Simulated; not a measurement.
# ErInO3: the cost of one run

Program: an electronic-structure code. Level of theory: DFT PBE, scalar-relativistic, plane waves, PAW; 4f electrons in the core of a trivalent norm-conserving potential. These are calculated values, not measurements.

## Step 1: The structure to begin with

It takes space group P6/mmm (No. 191, hexagonal). Conventional cell: a = 3.972 Å, b = 3.972 Å, c = 6.767 Å, α = 90.00°, β = 90.00°, γ = 120.00°. Around Er (site symmetry 6/mmm) lie 6 O at 1.99 Å. Around In (site symmetry 6/mmm) lie 2 Er at 3.38 Å. Around O (site symmetry mmm) lie 4 O at 1.99 Å and 2 Er at 1.99 Å.

As a file:

```
CELL_PARAMETERS angstrom
3.97193 0.00000 0.00000
-1.98596 3.43979 0.00000
0.00000 0.00000 6.76685
ATOMIC_POSITIONS crystal
Er 0.00000 0.00000 0.50000
In 0.00000 0.00000 0.00000
O 0.50000 0.00000 0.50000
O 0.00000 0.50000 0.50000
O 0.50000 0.50000 0.50000
```

The cell is invented: random cell by space group and Wyckoff sites (P6/mmm, No. 191). Lengths come from tabulated atomic sizes and are only a guess.

## Step 2: The guess as it stands, on a coarse mesh

Input file input.yaml:

```yaml
crystal:
  lattice:
    - [3.9719285, 0.0, 0.0]
    - [-1.98596425, 3.43979098, 0.0]
    - [0.0, 0.0, 6.76684704]
  atoms:
    - { symbol: Er, position: [0.0, 0.0, 0.5] }
    - { symbol: In, position: [0.0, 0.0, 0.0] }
    - { symbol: O, position: [0.5, 0.0, 0.5] }
    - { symbol: O, position: [0.0, 0.5, 0.5] }
    - { symbol: O, position: [0.5, 0.5, 0.5] }
basis:
  ecutwfc: 770
kpoints:
  mp_grid: { grid: [6, 6, 4] }
hamiltonian:
  xc: pbe
  pseudopotentials:
    kind: paw
    paw: { Er: "pseudopotentials/pbe/nc/lanthanide_3plus/Er.nc.paw" }
scf:
  occupations: { method: gaussian, width: 0.1 }
  lower_state_search: "off"
output:
  forces: true
  stress: true
  eigenvalues: true
```

Started as:

```bash
> dft run input.yaml --threads 1 --pin off --max-ram 2560MiB --backend cpu --events-out ev --progress --plain --runs-dir out
```

**Question.** How long does this run take on 1 thread of AMD EPYC (Zen 3), shared host, and how much memory does it need?

About 19 s, with a peak of 0.46 GiB.
